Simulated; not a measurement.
# K: what a guessed cell relaxes into

Where does this trial cell of K go when cell and atoms are let free?

Computed with an electronic-structure code (DFT PBE, scalar-relativistic, plane waves, PAW, unless a step's input says otherwise).

### 1 The system as given

Symmetry: Pm-3m, No. 221, cubic system. Conventional cell: a = 6.029 Å, b = 6.029 Å, c = 6.029 Å, α = 90.00°, β = 90.00°, γ = 90.00°. K (site symmetry 4/mmm) is surrounded by 8 K at 4.26 Å.

As a file:

```xyz
3
Lattice="6.0291 0.0000 0.0000 0.0000 6.0291 0.0000 0.0000 0.0000 6.0291" Properties=species:S:1:pos:R:3 pbc="T T T"
K     0.0000    3.0146    3.0146
K     3.0146    0.0000    3.0146
K     3.0146    3.0146    0.0000
```

A structure generator made this guess: random cell by space group and Wyckoff sites (Pm-3m, No. 221). Its size is a rough estimate.

### 2 A first look at the guess

Contents of input.yaml:

```yaml
crystal:
  lattice:
    - [6.02910512, 0.0, 0.0]
    - [0.0, 6.02910512, 0.0]
    - [0.0, 0.0, 6.02910512]
  atoms:
    - { symbol: K, position: [0.0, 0.5, 0.5] }
    - { symbol: K, position: [0.5, 0.0, 0.5] }
    - { symbol: K, position: [0.5, 0.5, 0.0] }
basis:
  ecutwfc: 420
kpoints:
  mp_grid: { grid: [4, 4, 4] }
hamiltonian:
  xc: pbe
scf:
  occupations: { method: gaussian, width: 0.1 }
  lower_state_search: "off"
output:
  forces: true
  stress: true
  eigenvalues: true
```

On the command line:

```bash
> dft run input.yaml --threads 1 --pin off --max-ram 2048MiB --backend cpu --events-out ev --progress --plain --runs-dir out
```

What it wrote, cut to the lines that bear on the results:

```text
[...]
SCF converged after 6 iterations
Free energy (F): -4612.971817 eV
[...]
E sigma→0 (E₀):  -4612.967561 eV
Entropy (-TS):   -0.008512 eV (-2.837 meV/atom)
Fermi energy:    1.924658 eV
[...]
--- Forces (eV/Å), atoms counted from 1 ---
  atom   1  K      0.00000000     0.00000000    -0.00000000
  atom   2  K      0.00000000    -0.00000000    -0.00000000
  atom   3  K      0.00000000    -0.00000000     0.00000000
[...]
--- Stress (GPa, compression-positive) ---
        0.651125       0.000000       0.000000
        0.000000       0.651125       0.000000
        0.000000       0.000000       0.651125
  P = ⅓ Tr σ = 0.6511 GPa (6.511 kbar)
--- Band table (eV; the first three rows and the last of 10) ---
  k-point 0: bands = ["-30.4175", "-30.4032", "-30.4032", "-13.9594", "-13.9594", "-13.9594", "-13.8928", "-13.8928", "-13.8928", "-13.8403", "-13.8403", "-13.8403", "-0.3719", "2.6851", "3.3740", "3.3740", "3.9602", "3.9602"]
[...]
```

Run time: 1.1 s. Hardware: 1 thread of Intel Xeon 6975P-C (Granite Rapids), shared host; peak memory 0.44 GiB.

From the probe: pressure 0.7 GPa, largest force 0.00 eV/Å, gap on this mesh none (metal). A guess like this is first relaxed loosely on the coarse mesh.

### 3 Rough relaxation on the coarse mesh

input.yaml, as its differences from that of step 2:

```diff
@@ -22 +22,6 @@
   eigenvalues: true
+relax:
+  adjacent_minimum: "off"
+  f_tol: 0.04
+  max_steps: 70
+  cell: { stress_tol: 0.4 }
```

On the command line:

```bash
> dft run input.yaml --threads 1 --pin off --max-ram 2048MiB --backend cpu --events-out ev --progress --plain --runs-dir out
```

What it wrote, cut to the lines that bear on the results:

```text
Warning: RAYON_NUM_THREADS=1 ignored (pool sized by the plan → 1); use --threads N
[...]
Pseudopotentials: kind: paw
Pseudopotential: K, paw, valence charge 9, recommended cutoff 420 eV (normal), K.paw
Functional definition: PBE
[...]
Crystal: 3 atoms, lattice volume = 219.159 Å³
Basis set: ecut = 420 eV, 4337 PW (Γ), exchange–correlation on 90×90×90 points (8 copies of the dense FFT grid, shifted against one another)
Bands: 18, of which v1, the nominal top of the filled ones, is band 14 counted from 1 (13 counted from 0)
Symmetry: 48 space group operations
Space group: Pm-3m (ITA 221), of the structure as read, at distance tolerance 6.0e-5 Å
k-points: 10 of 64
[...]
SCF iter   1: F=—  HF=-4612.972999 eV  |F-HF|=—  |Δ(HF+E_count)|=         —  Δρ=9.26e-4  dr2=4.29e-3  ethr=1.77e-3  ⟨swp⟩=6.2  Hψ=1027  notcnv=0
[...]
        0.000000       0.080966      -0.000000
        0.000000      -0.000000       0.080966
  P = ⅓ Tr σ = 0.0810 GPa (0.810 kbar)
--- Band table (eV; the first three rows and the last of 10) ---
  k-point 0: bands = ["-31.0406", "-31.0333", "-31.0333", "-14.5556", "-14.5556", "-14.5556", "-14.5198", "-14.5198", "-14.5198", "-14.4793", "-14.4793", "-14.4793", "-0.7478", "2.2621", "2.7608", "2.7608", "3.1409", "3.1409"]
[...]
--- Relaxed structure (3 steps of the walk, 3 accepted, 1 SCFs on fresh bases) ---
  F+E_penalty+E_count = -4613.04571601 eV   max|allowed force component| = 4.404e-30 eV/Å   (the final SCF, on the basis selected at the relaxed cell)
  cell:  # Å, volume = 254.4555 Å³
    - [6.336808829716231, -5.408653260487487e-33, 1.1555579666323415e-33]
    - [-2.32716534946791e-33, 6.336808829716231, -5.135813185032629e-34]
    - [1.1555579666323415e-33, 0.0, 6.336808829716231]
  atoms:
    - { symbol: K, position: [3.549319705343038e-36, 0.5, 0.5] }
    - { symbol: K, position: [0.5, -2.218324816485272e-37, 0.5] }
    - { symbol: K, position: [0.5, 0.5, 2.218324814939559e-37] }
```

Run time: 5.7 s. Hardware: 1 thread of Intel Xeon 6975P-C (Granite Rapids), shared host; peak memory 0.47 GiB.

The steps of the relaxation:

| step | energy from step 1 (eV/cell) | largest force component (eV/Å) | pressure (GPa) | volume (Å³) |
| --- | --- | --- | --- | --- |
| 1 | 0.0000 | 0.0000 | 0.65 | 219.16 |
| 2 | -0.0210 | 0.0000 | 0.53 | 224.85 |
| 3 | -0.0738 | 0.0000 | 0.08 | 254.46 |
| 4 | -0.0739 | 0.0000 | 0.08 | 254.46 |

Step 1 is the start. Step 4 repeats the geometry before it on a plane-wave basis chosen anew for that cell, so its energy need not be comparable with the rows above.

|  | before | after | change |
| --- | --- | --- | --- |
| a (Å) | 6.029 | 6.337 | +5.1 % |
| b (Å) | 6.029 | 6.337 | +5.1 % |
| c (Å) | 6.029 | 6.337 | +5.1 % |
| volume (Å³/atom) | 73.05 | 84.82 | +16.1 % |
| shortest distance (Å) | 4.263 | 4.481 | +5.1 % |
| space group (0.01 Å) | Pm-3m | Pm-3m | same |

Forces and stress were held to the start's 48 operations: a distortion of lower symmetry was not tested.

### 4 Relaxation on the finer mesh

The end of the coarse run is made exact in the group found at a tolerance of 0.06 Å and reduced to its primitive cell.

Contents of input.yaml:

```yaml
crystal:
  lattice:
    - [6.3368088297, 0.0, 0.0]
    - [0.0, 6.3368088297, 0.0]
    - [0.0, 0.0, 6.3368088297]
  atoms:
    - { symbol: K, position: [0.0, 0.5, 0.5] }
    - { symbol: K, position: [0.5, 0.0, 0.5] }
    - { symbol: K, position: [0.5, 0.5, 0.0] }
basis:
  ecutwfc: 420
kpoints:
  mp_grid: { grid: [8, 8, 8] }
hamiltonian:
  xc: pbe
scf:
  occupations: { method: gaussian, width: 0.1 }
output:
  forces: true
  stress: true
  eigenvalues: true
relax:
  adjacent_minimum: "off"
  f_tol: 0.01
  max_steps: 80
  cell: { stress_tol: 0.05 }
```

On the command line:

```bash
> dft run input.yaml --threads 1 --pin off --max-ram 2048MiB --backend cpu --events-out ev --progress --plain --runs-dir out
```

What it wrote, cut to the lines that bear on the results:

```text
Warning: RAYON_NUM_THREADS=1 ignored (pool sized by the plan → 1); use --threads N
[...]
Pseudopotentials: kind: paw
Pseudopotential: K, paw, valence charge 9, recommended cutoff 420 eV (normal), K.paw
Functional definition: PBE
[...]
Crystal: 3 atoms, lattice volume = 254.455 Å³
Basis set: ecut = 420 eV, 4945 PW (Γ), exchange–correlation on 90×90×90 points (8 copies of the dense FFT grid, shifted against one another)
Bands: 18, of which v1, the nominal top of the filled ones, is band 14 counted from 1 (13 counted from 0)
Symmetry: 48 space group operations
Space group: Pm-3m (ITA 221), of the structure as read, at distance tolerance 6.3e-5 Å
k-points: 35 of 512
[...]
SCF iter   1: F=—  HF=-4613.028260 eV  |F-HF|=—  |Δ(HF+E_count)|=         —  Δρ=1.17e-3  dr2=1.79e-2  ethr=1.77e-3  ⟨swp⟩=6.3  Hψ=3662  notcnv=0
[...]
        0.001535      -0.000000      -0.000000
       -0.000000       0.001535      -0.000000
       -0.000000      -0.000000       0.001535
  P = ⅓ Tr σ = 0.0015 GPa (0.015 kbar)
--- Band table (eV; the first three rows and the last of 35) ---
  k-point 0: bands = ["-31.1474", "-31.1408", "-31.1408", "-14.6588", "-14.6588", "-14.6588", "-14.6244", "-14.6244", "-14.6244", "-14.5897", "-14.5897", "-14.5897", "-0.8066", "2.1841", "2.6718", "2.6718", "3.0220", "3.0220"]
[...]
--- Relaxed structure (3 steps of the walk, 3 accepted, 1 SCFs on fresh bases) ---
  F+E_penalty+E_count = -4613.02513008 eV   max|allowed force component| = 6.311e-30 eV/Å   (the final SCF, on the basis selected at the relaxed cell)
  cell:  # Å, volume = 260.3269 Å³
    - [6.3851780212540605, 2.6481536735324493e-34, -3.972230510298674e-34]
    - [3.2901303216615278e-34, 6.3851780212540605, 0.0]
    - [-1.2438297557500897e-34, 0.0, 6.3851780212540605]
  atoms:
    - { symbol: K, position: [9.603262160781258e-36, 0.5, 0.5] }
    - { symbol: K, position: [0.5, -3.588032012747453e-36, 0.5] }
    - { symbol: K, position: [0.5, 0.5, 2.110607071149401e-37] }
```

Run time: 17 s. Hardware: 1 thread of Intel Xeon 6975P-C (Granite Rapids), shared host; peak memory 0.54 GiB.

Relaxation path:

| step | E - E(step 1) (eV/cell) | largest force component (eV/Å) | pressure (GPa) | volume (Å³) |
| --- | --- | --- | --- | --- |
| 1 | 0.0000 | 0.0000 | 0.06 | 254.46 |
| 2 | -0.0002 | 0.0000 | 0.06 | 255.12 |
| 3 | -0.0012 | 0.0000 | 0.00 | 260.33 |
| 4 | -0.0012 | 0.0000 | 0.00 | 260.33 |

Step 1 is the start. Step 4 repeats the geometry before it on a plane-wave basis chosen anew for that cell, so its energy need not be comparable with the rows above.

|  | before | after | change |
| --- | --- | --- | --- |
| a (Å) | 6.337 | 6.385 | +0.8 % |
| b (Å) | 6.337 | 6.385 | +0.8 % |
| c (Å) | 6.337 | 6.385 | +0.8 % |
| volume (Å³/atom) | 84.82 | 86.78 | +2.3 % |
| shortest distance (Å) | 4.481 | 4.515 | +0.8 % |
| space group (0.01 Å) | Pm-3m | Pm-3m | same |

The run keeps the 48 symmetry operations of the start, so it could not have lowered the symmetry.

### 5 Changed: occupations.method methfessel_paxton

input.yaml, as its differences from that of step 4:

```diff
@@ -16,7 +16,7 @@
 scf:
-  occupations: { method: gaussian, width: 0.1 }
+  occupations: { method: methfessel_paxton, width: 0.1 }
 output:
   forces: true
+  eigenvalues: true
   stress: true
-  eigenvalues: true
 relax:
```

On the command line:

```bash
> dft run input.yaml --threads 1 --pin off --max-ram 2048MiB --backend cpu --events-out ev --progress --plain --runs-dir out
```

What it wrote, cut to the lines that bear on the results:

```text
Warning: RAYON_NUM_THREADS=1 ignored (pool sized by the plan → 1); use --threads N
[...]
Pseudopotentials: kind: paw
Pseudopotential: K, paw, valence charge 9, recommended cutoff 420 eV (normal), K.paw
Functional definition: PBE
[...]
Crystal: 3 atoms, lattice volume = 254.455 Å³
Basis set: ecut = 420 eV, 4945 PW (Γ), exchange–correlation on 90×90×90 points (8 copies of the dense FFT grid, shifted against one another)
Bands: 18, of which v1, the nominal top of the filled ones, is band 14 counted from 1 (13 counted from 0)
Symmetry: 48 space group operations
Space group: Pm-3m (ITA 221), of the structure as read, at distance tolerance 6.3e-5 Å
k-points: 35 of 512
[...]
SCF iter   1: F=—  HF=-4613.022813 eV  |F-HF|=—  |Δ(HF+E_count)|=         —  Δρ=1.17e-3  dr2=1.78e-2  ethr=1.77e-3  ⟨swp⟩=6.3  Hψ=3662  notcnv=0
[...]
        0.000000       0.001388      -0.000000
       -0.000000      -0.000000       0.001388
  P = ⅓ Tr σ = 0.0014 GPa (0.014 kbar)
--- Band table (eV; the first three rows and the last of 35) ---
  k-point 0: bands = ["-31.1438", "-31.1373", "-31.1373", "-14.6554", "-14.6554", "-14.6554", "-14.6209", "-14.6209", "-14.6209", "-14.5860", "-14.5860", "-14.5860", "-0.8042", "2.1869", "2.6756", "2.6756", "3.0271", "3.0271"]
[...]
--- Relaxed structure (3 steps of the walk, 3 accepted, 1 SCFs on fresh bases) ---
  F+E_penalty+E_count = -4613.01963946 eV   max|allowed force component| = 9.807e-30 eV/Å   (the final SCF, on the basis selected at the relaxed cell)
  cell:  # Å, volume = 260.0579 Å³
    - [6.382978373886223, 4.253095293855145e-34, -4.81482486096809e-34]
    - [4.574083617919685e-34, 6.382978373886223, -8.024708101613482e-36]
    - [-4.65433069893582e-34, -8.024708101613482e-36, 6.382978373886223]
  atoms:
    - { symbol: K, position: [1.7940160060143826e-36, 0.5, 0.5] }
    - { symbol: K, position: [0.5, 6.859472984307075e-37, 0.5] }
    - { symbol: K, position: [0.5, 0.5, 6.331821203128712e-37] }
```

It took 18 s on 1 thread of Intel Xeon 6975P-C (Granite Rapids), shared host; peak memory 0.54 GiB.

| run | ending | energy change | pressure (GPa) | gap (eV) | force (eV/Å) | cycles | time |
| --- | --- | --- | --- | --- | --- | --- | --- |
| step 4 | converged | 0 | 0.0 | 0.00 | 0.00 | - | 17 s |
| variant | converged | -0.1 meV/atom (σ→0) | 0.0 | 0.00 | 0.00 | 21 | 18 s |

Changing the smearing moves the energy by -0.1 meV/atom (σ→0 values), and the final volume goes from 260.33 to 260.06 Å³.

### 6 Results

| quantity | value |
| --- | --- |
| symmetry at the end (tolerance 0.05 Å) | space group Pm-3m (No. 221) |
| conventional cell | a = 6.385 Å, b = 6.385 Å, c = 6.385 Å, α = 90.00°, β = 90.00°, γ = 90.00° |
| volume | 86.78 Å³/atom |
| energy over the standard state | +0.11 eV/atom |
| gap on the mesh | none (metal) |

**Reading.** The space group Pm-3m (No. 221) is kept, and the volume per atom grows by 18.8 % from the first guess. It lies above the element's standard state, so it is metastable at best. No finished test with a distortion of lower symmetry is shown, so the end may be a saddle point.
